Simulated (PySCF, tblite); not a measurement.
# C8H7O2S−: tautomers, part 2 of 4

tblite 0.8.0 and PySCF 2.14.0. Atoms count from 0. Earlier steps stand in the parts before.

### 9 Infrared spectrum with GFN2-xTB

What the job is given:

```
{"job": {"kind": "ir", "xc": "GFN2-xTB", "basis": "xTB"}, "charge": -1, "multiplicity": 1}
C      3.808181     0.496636     0.579021
C      2.513253     0.629905     0.262916
C      1.596954    -0.443993     0.096309
C      0.283399    -0.301204    -0.231995
C     -0.662912    -1.355981    -0.424896
C     -1.905606    -0.950928    -0.758197
C     -2.132207     0.476050    -0.708224
C     -3.148383     0.716147     0.657080
O     -4.313770     0.680698     0.316711
O     -2.545294     0.856986     1.694124
S     -0.514376     1.238336    -0.515544
H      4.458883     1.347547     0.693665
H      4.254177    -0.472715     0.738891
H      2.099840     1.620339     0.114181
H      1.969891    -1.450662     0.245461
H     -0.363420    -2.386383    -0.312157
H     -2.736150    -1.615479    -0.939290
H     -2.679977     0.927335    -1.531370
```

The program printed:

```text
mode    cm-1     km/mol
  1      35.5      1.00
  2      46.5      2.48
  3     103.4      3.92
  4     120.7      0.99
  5     148.9      1.97
  6     170.6      1.34
  7     227.3      0.62
  8     313.0     25.52
  9     356.3     14.50
 10     377.5      5.35
 11     414.6      0.85
 12     507.3    126.75
 13     568.2      5.47
 14     604.9    278.69
 15     636.9      6.24
 16     651.1    570.21
 17     669.5      9.86
 18     685.5     48.35
 19     716.0     17.95
 20     763.2     14.78
 21     792.3     23.23
 22     800.9      2.13
 23     823.6     39.93
 24     847.4      0.45
 25     960.5      3.58
 26    1005.8      9.04
 27    1018.8    185.18
 28    1056.9     60.45
 29    1095.4      1.17
 30    1143.1      3.11
 31    1200.5    104.68
 32    1209.5     12.42
 33    1251.1     21.08
 34    1286.2    405.42
 35    1299.2    250.13
 36    1339.3     95.15
 37    1425.0     22.26
 38    1568.5    324.67
 39    1578.4    156.88
 40    1630.4     85.83
 41    1959.6    590.43
 42    2994.6     67.39
 43    3027.1     32.54
 44    3047.0     41.52
 45    3075.5     18.36
 46    3078.1     93.91
 47    3092.1    101.66
 48    3101.6    107.95
ZPE 327.927  H(298)-E 359.219  G(298)-E 231.962 kJ/mol  S 426.82 J/(mol K)
```

Which atoms move in the most intense modes:

```tsv
cm⁻¹	km/mol	atoms
605	278.7	C6 43 %, C3 12 %, C7 12 %, C4 10 %
651	570.2	C7 48 %, O9 23 %, O8 21 %
1019	185.2	H17 82 %
1286	405.4	H13 21 %, O8 15 %, O9 14 %
1299	250.1	H13 26 %, O8 16 %, O9 15 %
1568	324.7	C4 39 %, C5 37 %
1578	156.9	C2 41 %, C3 38 %
1960	590.4	C7 70 %, O9 16 %, O8 14 %
```

### 10 Geometry optimisation at B3LYP/6-31G*

This step treats C₈H₇O₂S−, `C=C/C=C1/C=C[C@@H](C(=O)[O-])S1`.

The job, as its differences from that of step 9:

```diff
@@ -1,2 +1,2 @@
-{"job": {"kind": "ir", "xc": "GFN2-xTB", "basis": "xTB"}, "charge": -1, "multiplicity": 1}
+{"job": {"xc": "B3LYP", "basis": "6-31G*", "grid": 1, "kind": "geom"}, "charge": -1, "multiplicity": 1}
 C      3.808181     0.496636     0.579021
```

The program printed:

```text
step   0  E = -857.69310067  max force = 0.038918
step   1  E = -857.69888704  max force = 0.005360
step   2  E = -857.69930081  max force = 0.001952
step   3  E = -857.69965992  max force = 0.001722
step   4  E = -857.70044955  max force = 0.007417
step   5  E = -857.70084051  max force = 0.003385
step   6  E = -857.70128681  max force = 0.001349
step   7  E = -857.70157958  max force = 0.003503
step   8  E = -857.70182428  max force = 0.002273
step   9  E = -857.70193381  max force = 0.001694
step  10  E = -857.70195614  max force = 0.000426
step  11  E = -857.70195909  max force = 0.000281
optimisation converged
```

It took 8.9 min on 1 thread of Intel Xeon at 2.50GHz, shared host; peak memory 0.8 GiB.

Step by step:

```tsv
step	energy from step 0 (eV)	largest force component (eV/Å)
0	0.0000	2.0012
1	-0.1575	0.2756
2	-0.1687	0.1004
3	-0.1785	0.0885
4	-0.2000	0.3814
5	-0.2106	0.1741
6	-0.2228	0.0694
7	-0.2307	0.1801
8	-0.2374	0.1169
9	-0.2404	0.0871
10	-0.2410	0.0219
11	-0.2410	0.0144
```

Close pairs (by a distance rule), those that changed most:

```tsv
bond	before (Å)	after (Å)	change (Å)
C6–C7	1.719	1.624	-0.095
C6–S10	1.799	1.856	+0.057
C5–C6	1.446	1.482	+0.036
C7–O8	1.215	1.248	+0.033
C7–O9	1.208	1.241	+0.033
C3–C4	1.430	1.456	+0.026
C3–S10	1.757	1.777	+0.020
C1–C2	1.421	1.440	+0.019
```

The final coordinates are the input of the step that follows.

```tsv
at the end point	value
point group (found at 0.08 Å tolerance)	C1
rotational constants (GHz, main isotopes)	2.620, 0.488, 0.427
```

### 11 Single point (C8H7O2S−, C=C/C=C1/C=C[C@@H](C(=O)[O-])S1): M06-2X/ma-def2-SVP

Geometry: B3LYP/6-31G*.

What the job is given:

```
{"job": {"kind": "sp", "xc": "M06-2X", "basis": "ma-def2-SVP", "grid": 3}, "charge": -1, "multiplicity": 1}
C      3.994177    -0.297600     0.067293
C      2.705592     0.105798     0.082783
C      1.562583    -0.697392    -0.266904
C      0.256693    -0.293367    -0.239722
C     -0.876580    -1.134611    -0.597529
C     -2.081541    -0.533943    -0.536463
C     -2.109087     0.882354    -0.101393
C     -3.182179     1.207154     1.072927
O     -4.260459     0.608670     0.881685
O     -2.805739     2.033996     1.917800
S     -0.340913     1.297982     0.277980
H      4.804632     0.370914     0.343633
H      4.271760    -1.310507    -0.219782
H      2.493816     1.132778     0.384203
H      1.755720    -1.723595    -0.582864
H     -0.722005    -2.176991    -0.867859
H     -3.031394    -1.018718    -0.735035
H     -2.430890     1.534027    -0.925952
```

The program printed:

```text
coarse grid: 75424 points
cycle   1  E = -856.8559172983  dE =  2.065e+00  |g| = 1.009e+00  |ddm| = 1.012e+01
cycle   2  E = -856.6788270706  dE =  1.771e-01  |g| = 1.447e+00  |ddm| = 1.051e+01
cycle   3  E = -857.0772241565  dE = -3.984e-01  |g| = 9.631e-02  |ddm| = 7.452e+00
cycle   4  E = -857.0787067878  dE = -1.483e-03  |g| = 7.241e-02  |ddm| = 1.010e+00
cycle   5  E = -857.0799904159  dE = -1.284e-03  |g| = 2.141e-02  |ddm| = 3.021e-01
cycle   6  E = -857.0800958301  dE = -1.054e-04  |g| = 6.781e-03  |ddm| = 7.724e-02
cycle   7  E = -857.0801060967  dE = -1.027e-05  |g| = 2.789e-03  |ddm| = 4.038e-02
cycle   8  E = -857.0801081738  dE = -2.077e-06  |g| = 9.106e-04  |ddm| = 8.622e-03
final grid: 228648 points
cycle   9  E = -857.0798771023  dE = -5.266e-06  |g| = 1.653e-03  |ddm| = 9.405e-02
cycle  10  E = -857.0798769368  dE =  1.656e-07  |g| = 2.004e-03  |ddm| = 1.382e-02
cycle  11  E = -857.0798778540  dE = -9.173e-07  |g| = 4.016e-04  |ddm| = 6.953e-03
cycle  12  E = -857.0798778878  dE = -3.376e-08  |g| = 1.147e-04  |ddm| = 1.462e-03
cycle  13  E = -857.0798778912  dE = -3.422e-09  |g| = 6.104e-05  |ddm| = 7.912e-04
converged SCF energy = -857.0798778912
```

It took 1.8 min on 1 thread of Intel Xeon at 2.50GHz, shared host; peak memory 0.83 GiB.

### 12 Single point (C₈H₇O₂S−, C=C/C=C1/C=C[C@@H](C(=O)[O-])S1): M06-2X/ma-def2-SVP in diethylether

Geometry: B3LYP/6-31G*.

The job, as its differences from that of step 11:

```diff
@@ -1,2 +1,2 @@
-{"job": {"kind": "sp", "xc": "M06-2X", "basis": "ma-def2-SVP", "grid": 3}, "charge": -1, "multiplicity": 1}
+{"job": {"kind": "sp", "xc": "M06-2X", "basis": "ma-def2-SVP", "grid": 3, "solvent": "diethylether"}, "charge": -1, "multiplicity": 1}
 C      3.994177    -0.297600     0.067293
```

The program printed:

```text
final grid: 228648 points
cycle   1  E = -857.1495111360  dE = -2.915e-03  |g| = 3.946e-02  |ddm| = 1.505e+00
cycle   2  E = -857.1496588602  dE = -1.477e-04  |g| = 3.820e-02  |ddm| = 3.087e-01
cycle   3  E = -857.1500180815  dE = -3.592e-04  |g| = 7.212e-03  |ddm| = 1.099e-01
cycle   4  E = -857.1500349843  dE = -1.690e-05  |g| = 3.405e-03  |ddm| = 2.802e-02
cycle   5  E = -857.1500394064  dE = -4.422e-06  |g| = 1.570e-03  |ddm| = 1.557e-02
cycle   6  E = -857.1500400912  dE = -6.848e-07  |g| = 4.653e-04  |ddm| = 6.043e-03
cycle   7  E = -857.1500401701  dE = -7.887e-08  |g| = 1.397e-04  |ddm| = 2.459e-03
cycle   8  E = -857.1500401789  dE = -8.775e-09  |g| = 6.075e-05  |ddm| = 1.101e-03
converged SCF energy = -857.1500401789
```

Wall time 1.7 min (1 thread of Intel Xeon at 2.50GHz, shared host); peak memory 0.97 GiB.

### 13 Single point (C₈H₇O₂S−, C=C/C=C1/C=C[C@@H](C(=O)[O-])S1): M06-2X/ma-def2-SVP in benzonitrile

Geometry: B3LYP/6-31G*.

The job, as its differences from that of step 12:

```diff
@@ -1,2 +1,2 @@
-{"job": {"kind": "sp", "xc": "M06-2X", "basis": "ma-def2-SVP", "grid": 3, "solvent": "diethylether"}, "charge": -1, "multiplicity": 1}
+{"job": {"kind": "sp", "xc": "M06-2X", "basis": "ma-def2-SVP", "grid": 3, "solvent": "benzonitrile"}, "charge": -1, "multiplicity": 1}
 C      3.994177    -0.297600     0.067293
```

The program printed:

```text
final grid: 228648 points
cycle   1  E = -857.1707871110  dE = -5.424e-03  |g| = 4.983e-02  |ddm| = 1.870e+00
cycle   2  E = -857.1712133578  dE = -4.262e-04  |g| = 4.529e-02  |ddm| = 4.295e-01
cycle   3  E = -857.1717182047  dE = -5.048e-04  |g| = 1.038e-02  |ddm| = 1.273e-01
cycle   4  E = -857.1717610563  dE = -4.285e-05  |g| = 4.963e-03  |ddm| = 5.020e-02
cycle   5  E = -857.1717711173  dE = -1.006e-05  |g| = 2.130e-03  |ddm| = 2.687e-02
cycle   6  E = -857.1717724601  dE = -1.343e-06  |g| = 6.768e-04  |ddm| = 7.899e-03
cycle   7  E = -857.1717726434  dE = -1.833e-07  |g| = 2.003e-04  |ddm| = 3.859e-03
cycle   8  E = -857.1717726656  dE = -2.213e-08  |g| = 6.326e-05  |ddm| = 2.001e-03
cycle   9  E = -857.1717726670  dE = -1.406e-09  |g| = 1.904e-05  |ddm| = 5.703e-04
converged SCF energy = -857.1717726670
```

Run time: 1.7 min. Hardware: 1 thread of Intel Xeon at 2.50GHz, shared host; peak memory 0.97 GiB.

### 14 Optimising the geometry with GFN2-xTB

This step treats C₈H₇O₂S−, `C=C/C=c1/cc/c(=C(/[O-])O)s1`.

What the job is given:

```
{"job": {"kind": "relax", "xc": "GFN2-xTB", "basis": "xTB"}, "charge": -1, "multiplicity": 1}
C     -4.064400    -0.244700     0.712900
C     -2.763400    -0.264700     0.860500
C     -1.797500     0.083200    -0.155400
C     -0.476300     0.098300    -0.095600
C      0.386000     0.460600    -1.158900
C      1.680300     0.384200    -0.884500
C      1.971600    -0.057100     0.464500
C      3.223400    -0.211500     1.008000
O      3.560200    -0.608800     2.154500
O      4.240300     0.086400     0.133400
S      0.453000    -0.378000     1.326000
H     -4.547800     0.060800    -0.215700
H     -4.749600    -0.519900     1.549900
H     -2.342800    -0.591300     1.835300
H     -2.269300     0.416900    -1.100600
H      0.009000     0.783100    -2.110600
H      2.493900     0.633600    -1.555200
H      4.975900    -0.118300     0.742600
```

The program printed:

```text
step      E/eV     max force
  0    -877.73923    3.421
  1    -877.91410    2.134
  2    -878.00619    0.697
  3    -878.02350    0.564
  4    -878.04265    0.408
  5    -878.06359    0.333
  6    -878.07611    0.276
  7    -878.08149    0.181
  8    -878.08304    0.097
  9    -878.08375    0.075
 10    -878.08428    0.070
 11    -878.08468    0.053
 12    -878.08504    0.058
 13    -878.08546    0.054
 14    -878.08591    0.063
 15    -878.08635    0.056
 16    -878.08680    0.054
 17    -878.08730    0.054
 18    -878.08785    0.072
 19    -878.08838    0.072
 20    -878.08887    0.048
 21    -878.08933    0.057
 22    -878.08975    0.047
 23    -878.09015    0.066
 24    -878.09056    0.070
 25    -878.09109    0.060
 26    -878.09176    0.060
 27    -878.09243    0.053
 28    -878.09293    0.050
 29    -878.09330    0.049
 30    -878.09363    0.044
 31    -878.09391    0.034
 32    -878.09412    0.029
 33    -878.09428    0.027
 34    -878.09443    0.033
 35    -878.09456    0.031
 36    -878.09465    0.018
 37    -878.09469    0.013
 38    -878.09472    0.014
 39    -878.09475    0.014
 40    -878.09478    0.012
 41    -878.09481    0.013
 42    -878.09483    0.014
 43    -878.09485    0.012
 44    -878.09486    0.010
 45    -878.09487    0.008
```

Along the way: (not every step is listed)

```tsv
step	energy from step 0 (eV)	largest force (eV/Å)
0	0.0000	3.4207
1	-0.1749	2.1345
2	-0.2670	0.6973
3	-0.2843	0.5642
4	-0.3034	0.4084
5	-0.3244	0.3333
6	-0.3369	0.2761
7	-0.3423	0.1813
8	-0.3438	0.0970
11	-0.3455	0.0530
14	-0.3467	0.0627
17	-0.3481	0.0537
20	-0.3496	0.0480
23	-0.3509	0.0659
26	-0.3525	0.0595
29	-0.3541	0.0486
32	-0.3549	0.0288
35	-0.3553	0.0313
38	-0.3555	0.0137
40	-0.3555	0.0121
41	-0.3556	0.0134
42	-0.3556	0.0141
43	-0.3556	0.0116
44	-0.3556	0.0102
45	-0.3556	0.0077
```

Close pairs (by a distance rule), those that changed most:

```tsv
bond	before (Å)	after (Å)	change (Å)
C5–C6	1.449	1.397	-0.052
C2–C3	1.323	1.372	+0.050
C4–C5	1.325	1.368	+0.043
C0–H12	1.116	1.078	-0.038
C0–C1	1.309	1.345	+0.035
C7–O8	1.259	1.229	-0.030
C1–C2	1.444	1.414	-0.030
C1–H13	1.111	1.085	-0.026
```

The final coordinates are the input of the step that follows.

### 15 Infrared spectrum with GFN2-xTB

What the job is given:

```
{"job": {"kind": "ir", "xc": "GFN2-xTB", "basis": "xTB"}, "charge": -1, "multiplicity": 1}
C     -4.072073    -0.265566     0.796975
C     -2.728083    -0.257796     0.837081
C     -1.873714     0.115266    -0.226389
C     -0.502454     0.118357    -0.173131
C      0.388778     0.482760    -1.211625
C      1.712997     0.391299    -0.881566
C      1.960436    -0.045376     0.421725
C      3.190604    -0.242951     1.058712
O      3.419142    -0.627309     2.203623
O      4.283001     0.052366     0.236471
S      0.428178    -0.348642     1.252056
H     -4.611616     0.026240    -0.091129
H     -4.669591    -0.561376     1.644078
H     -2.228597    -0.559454     1.751483
H     -2.331253     0.423706    -1.160252
H      0.021901     0.802519    -2.174435
H      2.527531     0.627597    -1.547237
H      5.067292    -0.119006     0.774649
```

The program printed:

```text
mode    cm-1     km/mol
  1      57.7      0.16
  2      91.1      1.19
  3      99.9      0.42
  4     144.1      0.14
  5     165.0      2.05
  6     170.6      0.78
  7     269.4      1.14
  8     295.9      0.07
  9     364.4      6.10
 10     410.8     28.46
 11     418.3      7.12
 12     483.3     97.37
 13     501.4      5.53
 14     553.0      1.60
 15     585.4     17.62
 16     628.5      0.66
 17     651.6     91.24
 18     666.4      2.41
 19     685.4      9.29
 20     726.7     20.72
 21     728.6      9.08
 22     751.5     19.40
 23     767.6      4.80
 24     843.0      1.20
 25     946.3    401.32
 26     964.3     79.07
 27    1000.6      7.63
 28    1080.7    297.89
 29    1147.3    171.27
 30    1152.3      3.31
 31    1213.3     13.43
 32    1217.3     56.44
 33    1251.4     21.34
 34    1280.0     84.28
 35    1304.3    158.93
 36    1419.6      3.72
 37    1449.6    121.12
 38    1510.7    664.13
 39    1559.4    459.86
 40    1619.5    236.07
 41    1707.7   1171.75
 42    3013.9     40.20
 43    3030.9     53.43
 44    3069.2     80.55
 45    3073.8     81.32
 46    3087.7    137.91
 47    3095.8    105.16
 48    3508.5     15.30
ZPE 327.559  H(298)-E 358.706  G(298)-E 232.486 kJ/mol  S 423.34 J/(mol K)
```

Which atoms move in the most intense modes:

```tsv
cm⁻¹	km/mol	atoms
946	401.3	O9 28 %, C7 23 %, C6 17 %
1081	297.9	H16 37 %, H15 28 %
1147	171.3	H17 48 %, C6 14 %, H16 13 %
1304	158.9	H13 27 %
1511	664.1	C5 48 %, C4 32 %
1559	459.9	C3 44 %, C2 41 %
1620	236.1	C1 48 %, C0 34 %
1708	1171.8	C7 63 %, O8 23 %
```

### 16 Optimising the geometry at B3LYP/6-31G*

This step treats C8H7O2S−, `C=C/C=c1/cc/c(=C(/[O-])O)s1`.

The job, as its differences from that of step 15:

```diff
@@ -1,2 +1,2 @@
-{"job": {"kind": "ir", "xc": "GFN2-xTB", "basis": "xTB"}, "charge": -1, "multiplicity": 1}
+{"job": {"xc": "B3LYP", "basis": "6-31G*", "grid": 1, "kind": "geom"}, "charge": -1, "multiplicity": 1}
 C     -4.072073    -0.265566     0.796975
```

The program printed:

```text
step   0  E = -857.69939368  max force = 0.013940
step   1  E = -857.70237071  max force = 0.002307
step   2  E = -857.70240990  max force = 0.000593
step   3  E = -857.70241245  max force = 0.000124
optimisation converged
```

Wall time 3 min (1 thread of Intel Xeon at 2.50GHz, shared host); peak memory 0.8 GiB.

The steps of the relaxation:

```tsv
step	energy from step 0 (eV)	largest force component (eV/Å)
0	0.0000	0.7168
1	-0.0810	0.1186
2	-0.0821	0.0305
3	-0.0821	0.0064
```

Distances of close pairs at the start and the end, largest changes first:

```tsv
bond	before (Å)	after (Å)	change (Å)
C3–S10	1.765	1.788	+0.023
C4–C5	1.368	1.384	+0.017
C6–C7	1.399	1.415	+0.016
C0–C1	1.345	1.360	+0.016
C2–C3	1.372	1.387	+0.015
C6–S10	1.769	1.784	+0.015
C3–C4	1.416	1.431	+0.014
C1–C2	1.414	1.427	+0.013
```

The next job starts from the end point, and lists it.

```tsv
at the end point	value
point group (found at 0.08 Å tolerance)	Cs
rotational constants (GHz, main isotopes)	2.873, 0.470, 0.404
```

### 17 Single point (C8H7O2S−, C=C/C=c1/cc/c(=C(/[O-])O)s1): M06-2X/ma-def2-SVP

Geometry: B3LYP/6-31G*.

What the job is given:

```
{"job": {"kind": "sp", "xc": "M06-2X", "basis": "ma-def2-SVP", "grid": 3}, "charge": -1, "multiplicity": 1}
C     -4.133262    -0.270939     0.808080
C     -2.773334    -0.256282     0.831132
C     -1.887096     0.109475    -0.225818
C     -0.500681     0.117734    -0.179214
C      0.396041     0.478516    -1.233829
C      1.738469     0.391964    -0.906746
C      2.005785    -0.032501     0.401542
C      3.245153    -0.227913     1.055776
O      3.447910    -0.603875     2.217153
O      4.351303     0.052013     0.246811
S      0.468400    -0.334107     1.254030
H     -4.693745     0.016486    -0.080559
H     -4.713854    -0.570434     1.676420
H     -2.293995    -0.560028     1.765751
H     -2.334125     0.415103    -1.173522
H      0.022833     0.790941    -2.205397
H      2.545094     0.629634    -1.594551
H      5.091153    -0.135283     0.850493
```

The program printed:

```text
coarse grid: 75424 points
cycle   1  E = -856.9080175162  dE =  2.189e+00  |g| = 8.909e-01  |ddm| = 1.093e+01
cycle   2  E = -856.7828694783  dE =  1.251e-01  |g| = 1.253e+00  |ddm| = 5.995e+00
cycle   3  E = -857.0777762959  dE = -2.949e-01  |g| = 1.861e-01  |ddm| = 3.180e+00
cycle   4  E = -857.0843385626  dE = -6.562e-03  |g| = 7.575e-02  |ddm| = 7.779e-01
cycle   5  E = -857.0854945738  dE = -1.156e-03  |g| = 1.470e-02  |ddm| = 2.258e-01
cycle   6  E = -857.0855488358  dE = -5.426e-05  |g| = 5.048e-03  |ddm| = 7.133e-02
cycle   7  E = -857.0855555481  dE = -6.712e-06  |g| = 2.170e-03  |ddm| = 2.823e-02
final grid: 228648 points
cycle   8  E = -857.0852249665  dE = -3.742e-06  |g| = 3.267e-03  |ddm| = 8.917e-02
cycle   9  E = -857.0852213855  dE =  3.581e-06  |g| = 4.933e-03  |ddm| = 2.144e-02
cycle  10  E = -857.0852279076  dE = -6.522e-06  |g| = 4.626e-04  |ddm| = 1.323e-02
cycle  11  E = -857.0852279658  dE = -5.824e-08  |g| = 1.235e-04  |ddm| = 1.729e-03
cycle  12  E = -857.0852279706  dE = -4.713e-09  |g| = 7.114e-05  |ddm| = 6.741e-04
converged SCF energy = -857.0852279706
```

Wall time 1.7 min (1 thread of Intel Xeon at 2.50GHz, shared host); peak memory 0.83 GiB.

(Part 2 of 4 ends here.)
